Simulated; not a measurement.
**Cd2I3: from a guess to a relaxed structure**

The task: take a trial cell of Cd2I3 to zero force and stress.

Program: an electronic-structure code. Level of theory: DFT PBE, scalar-relativistic, plane waves, PAW. These are calculated values, not measurements.

**1. The structure to begin with**

Symmetry: R32, No. 155, trigonal system. The conventional cell has a = 7.656 Å, b = 7.656 Å, c = 9.510 Å, α = 90.00°, β = 90.00°, γ = 120.00°. Cd (site symmetry 3) has 6 I at 3.01 to 3.06 Å as nearest neighbours. I (site symmetry 2) is surrounded by 4 Cd at 3.01 to 3.06 Å and 4 I at 3.34 to 3.38 Å.

As a file:

```
CELL_PARAMETERS angstrom
3.82815 2.21018 3.17005
-3.82815 2.21018 3.17005
0.00000 -4.42037 3.17005
ATOMIC_POSITIONS crystal
Cd 0.25210 0.25210 0.25210
Cd 0.74790 0.74790 0.74790
I 0.50000 0.24490 0.75510
I 0.75510 0.50000 0.24490
I 0.24490 0.75510 0.50000
```

A structure generator made this guess: species swapped into a database cell of Ni3S2 (R32, No. 155), with I on the Ni sites and Cd on the S sites. Lengths come from tabulated atomic sizes and are only a guess.

**2. The guess as it stands, on a coarse mesh**

input.yaml

```yaml
crystal:
  lattice:
    - [3.82815177, 2.21018446, 3.17004932]
    - [-3.82815177, 2.21018446, 3.17004932]
    - [0.0, -4.42036891, 3.17004932]
  atoms:
    - { symbol: Cd, position: [0.25209999, 0.25209999, 0.25209999] }
    - { symbol: Cd, position: [0.74790001, 0.74790001, 0.74790001] }
    - { symbol: I, position: [0.5, 0.2449, 0.7551] }
    - { symbol: I, position: [0.7551, 0.5, 0.2449] }
    - { symbol: I, position: [0.2449, 0.7551, 0.5] }
basis:
  ecutwfc: 420
kpoints:
  mp_grid: { grid: [3, 3, 3] }
hamiltonian:
  xc: pbe
scf:
  occupations: { method: gaussian, width: 0.1 }
  lower_state_search: "off"
output:
  forces: true
  stress: true
  eigenvalues: true
```

Launch:

```sh
> dft run input.yaml --threads 1 --pin off --max-ram 2560MiB --backend cpu --events-out ev --progress --plain --runs-dir out
```

What it wrote, shortened:

```text
[...]
SCF converged after 8 iterations
Free energy (F): -39047.116487 eV
[...]
E sigma→0 (E₀):  -39047.108127 eV
Entropy (-TS):   -0.016721 eV (-3.344 meV/atom)
Fermi energy:    9.847015 eV
[...]
--- Forces (eV/Å), atoms counted from 1 ---
  atom   1  Cd     0.00000000    -0.00000000    -0.37468725
  atom   2  Cd     0.00000000     0.00000000     0.37468725
  atom   3  I      0.32528465    -0.56340954     0.00000000
  atom   4  I      0.32528465     0.56340954    -0.00000000
  atom   5  I     -0.65056930    -0.00000000     0.00000000
[...]
--- Stress (GPa, compression-positive) ---
        6.677158      -0.000000      -0.000000
       -0.000000       6.677158       0.000000
       -0.000000       0.000000      13.701783
  P = ⅓ Tr σ = 9.0187 GPa (90.187 kbar)
--- Band table (eV; the first three rows and the last of 6) ---
[...]
```

It took 2.8 s on 1 thread of AMD EPYC 9R14 (Zen 4), shared host; peak memory 0.43 GiB.

The probe gives pressure 9.0 GPa, largest force 0.65 eV/Å, gap on this mesh none (metal). A guess like this is first relaxed loosely on the coarse mesh.

(Part 1 of 3 ends here.)
